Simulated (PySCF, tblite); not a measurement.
# C3H8BBrO: geometry, infrared bands and NMR shifts

Aim: predict the infrared bands and NMR shifts of C3H8BBrO (`BO[C@H](C)CBr`).

The runs use tblite 0.8.0 and PySCF 2.14.0, with density-fitted response routines of our own; the level of theory stands in each step. All values are computed, except where a source is named. Atoms are numbered from 0 throughout.

## (1) The starting structure

14 atoms, charge 0, multiplicity 1; geometry from: force field or distance geometry start.

Bonds of the start (Å): B0–O1 1.47, O1–C2 1.38, C2–C3 1.53, C2–C4 1.52, C4–Br5 1.93, B0–H6 1.19, B0–H7 1.21, C2–H8 1.10, C3–H9 1.11, C3–H10 1.12, C3–H11 1.12, C4–H12 1.12, C4–H13 1.11.

## (2) Relaxing the molecule with GFN2-xTB

What the job is given:

```
{"job": {"kind": "relax", "xc": "GFN2-xTB", "basis": "xTB"}, "charge": 0, "multiplicity": 1}
B      2.270000     0.164900    -0.617200
O      0.890600     0.680600    -0.656000
C     -0.011200    -0.093200     0.041000
C     -1.043900    -0.558200    -0.983900
C     -0.727400     0.662900     1.146900
Br    -1.998900    -0.483900     2.045500
H      2.407000    -0.971400    -0.282000
H      3.061300     0.919000    -0.105000
H      0.436000    -0.985000     0.509400
H     -0.696000    -0.424000    -2.024800
H     -1.337100    -1.617000    -0.786000
H     -1.961700     0.073200    -0.882900
H     -0.010400     1.121100     1.881400
H     -1.278800     1.510600     0.691300
```

On the command line:

```console
> OMP_NUM_THREADS=1 python probes_run.py task.json out
```

One launch serves the whole session: the jobs run in the order shown.

Log:

```text
step      E/eV     max force
  0    -541.09271    3.959
  1    -541.52478    2.088
  2    -541.71641    2.068
  3    -541.82718    1.223
  4    -541.97971    0.627
  5    -542.01841    0.560
  6    -542.05925    0.558
  7    -542.09110    0.511
  8    -542.12439    0.529
  9    -542.14925    0.419
 10    -542.16877    0.360
 11    -542.18228    0.348
 12    -542.19692    0.386
 13    -542.21857    0.481
 14    -542.24390    0.522
 15    -542.26138    0.322
 16    -542.27194    0.269
 17    -542.28212    0.233
 18    -542.29141    0.316
 19    -542.29926    0.269
 20    -542.30428    0.176
 21    -542.30764    0.186
 22    -542.31063    0.152
 23    -542.31318    0.146
 24    -542.31485    0.110
 25    -542.31622    0.123
 26    -542.31775    0.107
 27    -542.31997    0.115
 28    -542.32121    0.099
 29    -542.32259    0.106
 30    -542.32418    0.148
 31    -542.32652    0.154
 32    -542.32925    0.142
 33    -542.33229    0.169
 34    -542.33562    0.159
 35    -542.33924    0.187
 36    -542.34256    0.165
 37    -542.34498    0.135
 38    -542.34673    0.112
 39    -542.34846    0.104
 40    -542.35032    0.121
 41    -542.35205    0.117
 42    -542.35347    0.121
 43    -542.35481    0.163
 44    -542.35654    0.154
 45    -542.36007    0.156
 46    -542.36282    0.172
 47    -542.36722    0.194
 48    -542.37185    0.193
 49    -542.37365    0.222
 50    -542.37679    0.211
 51    -542.37884    0.101
 52    -542.38080    0.087
 53    -542.38297    0.122
 54    -542.38494    0.124
 55    -542.38666    0.090
 56    -542.38804    0.062
 57    -542.38911    0.067
 58    -542.38985    0.060
 59    -542.39034    0.058
 60    -542.39069    0.041
 61    -542.39096    0.040
 62    -542.39122    0.030
 63    -542.39142    0.037
 64    -542.39159    0.034
 65    -542.39174    0.026
 66    -542.39188    0.029
 67    -542.39203    0.033
 68    -542.39220    0.038
 69    -542.39240    0.040
 70    -542.39267    0.043
 71    -542.39302    0.046
 72    -542.39341    0.042
 73    -542.39378    0.045
 74    -542.39409    0.043
 75    -542.39432    0.065
 76    -542.39456    0.044
 77    -542.39483    0.039
 78    -542.39533    0.045
 79    -542.39553    0.048
 80    -542.39579    0.039
 81    -542.39597    0.043
 82    -542.39623    0.039
 83    -542.39647    0.028
 84    -542.39661    0.026
 85    -542.39669    0.025
 86    -542.39676    0.020
 87    -542.39683    0.016
 88    -542.39689    0.015
 89    -542.39692    0.015
 90    -542.39693    0.013
 91    -542.39695    0.011
 92    -542.39698    0.010
 93    -542.39701    0.009
```

Along the way: (not every step is listed)

| step | energy from step 0 (eV) | largest force (eV/Å) |
| --- | --- | --- |
| 0 | 0.0000 | 3.9587 |
| 1 | -0.4321 | 2.0879 |
| 2 | -0.6237 | 2.0679 |
| 3 | -0.7345 | 1.2234 |
| 4 | -0.8870 | 0.6266 |
| 5 | -0.9257 | 0.5595 |
| 6 | -0.9665 | 0.5584 |
| 7 | -0.9984 | 0.5106 |
| 8 | -1.0317 | 0.5293 |
| 16 | -1.1792 | 0.2690 |
| 24 | -1.2221 | 0.1095 |
| 32 | -1.2365 | 0.1421 |
| 40 | -1.2576 | 0.1215 |
| 48 | -1.2791 | 0.1930 |
| 56 | -1.2953 | 0.0618 |
| 64 | -1.2989 | 0.0335 |
| 72 | -1.3007 | 0.0422 |
| 80 | -1.3031 | 0.0391 |
| 88 | -1.3042 | 0.0147 |
| 89 | -1.3042 | 0.0153 |
| 90 | -1.3042 | 0.0128 |
| 91 | -1.3042 | 0.0114 |
| 92 | -1.3043 | 0.0102 |
| 93 | -1.3043 | 0.0088 |

Close pairs (by a distance rule), those that changed most:

| bond | before (Å) | after (Å) | change (Å) |
| --- | --- | --- | --- |
| B0–O1 | 1.473 | 1.323 | -0.150 |
| B0–H7 | 1.207 | 1.170 | -0.037 |
| O1–C2 | 1.378 | 1.413 | +0.036 |
| C4–H12 | 1.124 | 1.090 | -0.034 |
| C3–H11 | 1.119 | 1.088 | -0.031 |
| C3–H10 | 1.116 | 1.087 | -0.029 |
| C4–H13 | 1.109 | 1.089 | -0.020 |
| C3–H9 | 1.106 | 1.087 | -0.018 |

The final coordinates are the input of the step that follows.

## (3) Vibrational analysis with GFN2-xTB

What the job is given:

```
{"job": {"kind": "ir", "xc": "GFN2-xTB", "basis": "xTB"}, "charge": 0, "multiplicity": 1}
B      2.231005     0.300270    -0.435032
O      0.951492     0.633979    -0.390637
C     -0.082104    -0.201028     0.090579
C     -1.047262    -0.516086    -1.048188
C     -0.761322     0.563179     1.226107
Br    -2.047970    -0.547797     2.152363
H      2.620687    -0.748923    -0.058295
H      2.947551     1.118431    -0.866787
H      0.343545    -1.136230     0.485892
H     -0.520098    -1.048414    -1.836136
H     -1.866487    -1.136169    -0.692655
H     -1.447074     0.407547    -1.461481
H     -0.025539     0.878429     1.965695
H     -1.297103     1.432338     0.846408
```

Log:

```text
mode    cm-1     km/mol
  1      40.5      0.21
  2      75.9      8.20
  3     163.6      4.95
  4     197.1      0.57
  5     270.3      8.14
  6     312.9      2.56
  7     352.2      3.45
  8     469.0      5.78
  9     517.2      1.57
 10     671.9     13.62
 11     838.5      1.26
 12     870.7      1.18
 13     885.9    122.25
 14     935.6      3.80
 15     965.7     46.29
 16    1052.7      1.70
 17    1088.6     49.48
 18    1134.5     18.54
 19    1175.9      4.89
 20    1188.1      6.30
 21    1231.7     12.00
 22    1312.2      2.57
 23    1321.4      9.26
 24    1343.2    278.55
 25    1403.2     19.36
 26    1436.1      5.47
 27    1472.8      4.78
 28    1491.5      5.21
 29    2536.3    155.53
 30    2648.2    163.37
 31    2866.1     47.07
 32    2996.7      7.01
 33    3001.9      5.79
 34    3037.8     15.47
 35    3043.8     24.84
 36    3046.9     12.01
```

The strongest bands and the atoms that carry them (share of the mass-weighted mode):

| cm⁻¹ | km/mol | atoms |
| --- | --- | --- |
| 886 | 122.2 | H6 38 %, H7 34 %, B0 26 % |
| 966 | 46.3 | H6 25 %, H7 22 %, B0 17 %, O1 14 % |
| 1089 | 49.5 | C2 29 %, H10 15 %, H8 11 %, O1 11 % |
| 1343 | 278.6 | B0 50 %, O1 37 % |
| 2536 | 155.5 | H6 92 % |
| 2648 | 163.4 | H7 90 % |
| 2866 | 47.1 | H8 93 % |
| 3044 | 24.8 | H10 85 % |

## (4) NMR shieldings: PBE0/pcSseg-1

Same as in step 3 but for these lines:

```diff
@@ -1,2 +1,2 @@
-{"job": {"kind": "ir", "xc": "GFN2-xTB", "basis": "xTB"}, "charge": 0, "multiplicity": 1}
+{"job": {"kind": "nmr", "xc": "PBE0", "basis": "pcSseg-1"}, "charge": 0, "multiplicity": 1}
 B      2.231005     0.300270    -0.435032
```

Method: GIAO PBE0/pcSseg-1 NMR shielding, non-relativistic, gas phase.

Log:

```text
coarse grid: 53008 points
cycle   1  E = -2792.4609619441  dE = -6.621e-01  |g| = 8.767e-01  |ddm| = 3.194e+00
cycle   2  E = -2792.3826297690  dE =  7.833e-02  |g| = 9.386e-01  |ddm| = 1.047e+00
cycle   3  E = -2792.5157598140  dE = -1.331e-01  |g| = 2.935e-01  |ddm| = 8.549e-01
cycle   4  E = -2792.5302155939  dE = -1.446e-02  |g| = 4.945e-02  |ddm| = 2.007e-01
cycle   5  E = -2792.5305962955  dE = -3.807e-04  |g| = 1.390e-02  |ddm| = 4.194e-02
cycle   6  E = -2792.5306392177  dE = -4.292e-05  |g| = 3.625e-03  |ddm| = 1.277e-02
cycle   7  E = -2792.5306413866  dE = -2.169e-06  |g| = 1.216e-03  |ddm| = 4.249e-03
final grid: 112096 points
cycle   8  E = -2792.5306538192  dE =  3.688e-07  |g| = 1.803e-03  |ddm| = 3.279e-03
cycle   9  E = -2792.5306528641  dE =  9.552e-07  |g| = 2.687e-03  |ddm| = 4.164e-03
cycle  10  E = -2792.5306546293  dE = -1.765e-06  |g| = 1.266e-04  |ddm| = 2.437e-03
cycle  11  E = -2792.5306546328  dE = -3.540e-09  |g| = 2.382e-05  |ddm| = 1.109e-04
cycle  12  E = -2792.5306546330  dE = -1.119e-10  |g| = 8.434e-06  |ddm| = 2.567e-05
converged SCF energy = -2792.5306546330

GIAO shielding tensors (ppm)
atom      isotropic    diamagn.    paramagn.     s11        s22        s33       span
  0 B       54.801     195.437    -140.636     21.716     43.766     98.921     77.205
  1 O       74.335     395.862    -321.526   -114.117     34.332    302.791    416.908
  2 C      100.332     242.605    -142.273     71.004     77.145    152.849     81.845
  3 C      163.074     246.917     -83.844    150.815    153.397    185.009     34.194
  4 C      138.845     245.759    -106.915    111.432    142.964    162.138     50.706
  5 Br    2377.279    3121.891    -744.613   1969.560   2154.401   3007.874   1038.314
  6 H       26.440      31.050      -4.611     24.336     26.394     28.589      4.254
  7 H       26.817      30.454      -3.637     25.877     25.997     28.577      2.700
  8 H       27.493      31.138      -3.645     24.710     27.882     29.888      5.178
  9 H       30.391      29.523       0.869     26.400     27.771     37.003     10.604
 10 H       29.619      28.919       0.701     23.555     31.496     33.807     10.253
 11 H       30.414      29.412       1.001     27.056     28.293     35.892      8.836
 12 H       28.217      29.092      -0.875     21.408     28.158     35.085     13.677
 13 H       28.267      28.898      -0.631     22.631     27.278     34.893     12.262
```

It took 64 s on 1 thread of Intel Xeon at 2.50GHz, shared host; peak memory 0.75 GiB.

The references, computed at this level on geometries of the same kind, shield at (ppm): ¹H TMS 31.72, ¹³C TMS 186.9, ¹⁷O H2O 336.1, ¹¹B BF3·OEt2 100.1, ⁷⁹Br HBr 2622. Their shielding less the atom's gives the shift. The references are single molecules in the gas phase, so shifts against H2O, NH3, PH3, H3PO4 or CFCl3 are not on the usual liquid scales and can be off by tens of ppm. Atoms listed in one row are averaged.

| atoms | environment | σ (ppm) | δ (ppm) | δ scaled to CDCl3 |
| --- | --- | --- | --- | --- |
| C2 | sp3 CH bonded to O | 100.3 | 86.6 | 82.6 |
| C4 | sp3 CH2 bonded to Br | 138.8 | 48.1 | 30.2 |
| C3 | methyl carbon | 163.1 | 23.9 | 21.4 |
| H6, H7 | hydrogen on a boron bonded to O | 26.63 | 5.09 | – |
| H8 | hydrogen on an sp3 CH bonded to O | 27.49 | 4.22 | 4.09 |
| H12 | hydrogen on an sp3 CH2 bonded to Br | 28.22 | 3.50 | 3.40 |
| H13 | hydrogen on an sp3 CH2 bonded to Br | 28.27 | 3.45 | 3.36 |
| H9, H10, H11 | hydrogen on a methyl carbon | 30.14 | 1.58 | 1.59 |
| B0 | boron bonded to O, 2 H | 54.8 | 45.3 | – |
| O1 | oxygen bonded to C, B | 74.3 | 261.7 | – |
| Br5 | bromine bonded to C | 2377 | 245 | – |

The scaled column applies a straight-line fit of computed shieldings to shifts measured in CDCl3, with any fitted terms for Cl, Br or S neighbours (root-mean-square error 0.16 ppm for H, 1.9 ppm for C).

The run also stored atomic charges by several schemes (e):

| atoms | Mulliken | IAO | Hirshfeld | ESP fit |
| --- | --- | --- | --- | --- |
| B0 | 0.27 | 0.13 | 0.16 | 0.44 |
| O1 | -0.45 | -0.35 | -0.14 | -0.45 |
| C2 | -0.01 | 0.10 | 0.05 | 0.66 |
| C3 | -0.21 | -0.43 | -0.13 | -0.59 |
| C4 | -0.14 | -0.30 | -0.05 | -0.80 |
| Br5 | -0.17 | -0.06 | -0.03 | -0.05 |

Mayer bond orders: B0–O1 1.28, O1–C2 0.82, C2–C3 1.03, C2–C4 0.98, C4–Br5 1.00.

## (5) Outcome

```
                                                              quantity                             value
                             strongest single infrared mode (GFN2-xTB)             1343 cm⁻¹, 279 km/mol
                                          zero-point energy (GFN2-xTB)                     67.8 kcal/mol
                                ¹³C shifts against TMS (PBE0/pcSseg-1)              86.6, 48.1, 23.9 ppm
¹H shifts against TMS (PBE0/pcSseg-1, means over atoms taken as alike)  5.09, 4.22, 3.50, 3.45, 1.58 ppm
                           ¹¹B shifts against BF3·OEt2 (PBE0/pcSseg-1)                          45.3 ppm
                                ¹⁷O shifts against H2O (PBE0/pcSseg-1)                         261.7 ppm
                               ⁷⁹Br shifts against HBr (PBE0/pcSseg-1)                           245 ppm
```

What this shows: The optimisation took 93 steps and gained 1.304 eV; among the close pairs (by a distance rule), B0–O1 changed most, from 1.473 to 1.323 Å. All 36 modes are real, so the xTB geometry is a minimum. The strongest single mode, at 1343 cm⁻¹, moves mainly B0 and O1. GFN2-xTB is a fitted tight-binding method: band positions and strengths are rough. Its intensities can rank the bands wrongly. C4 stands next to heavy halogen, whose spin-orbit shielding this run leaves out, so the computed shift lies too far downfield, most of all for carbon beside Br or I. C2 (sp3 CH bonded to O) lies farthest downfield among carbon, at 86.6 ppm; pulled downfield by the heteroatom. At PBE0/pcSseg-1: The largest span, 1038 ppm, is at Br5, where the paramagnetic term is -745 ppm. Spin-orbit coupling is left out, which matters for shieldings and couplings at and beside the heavy atoms.
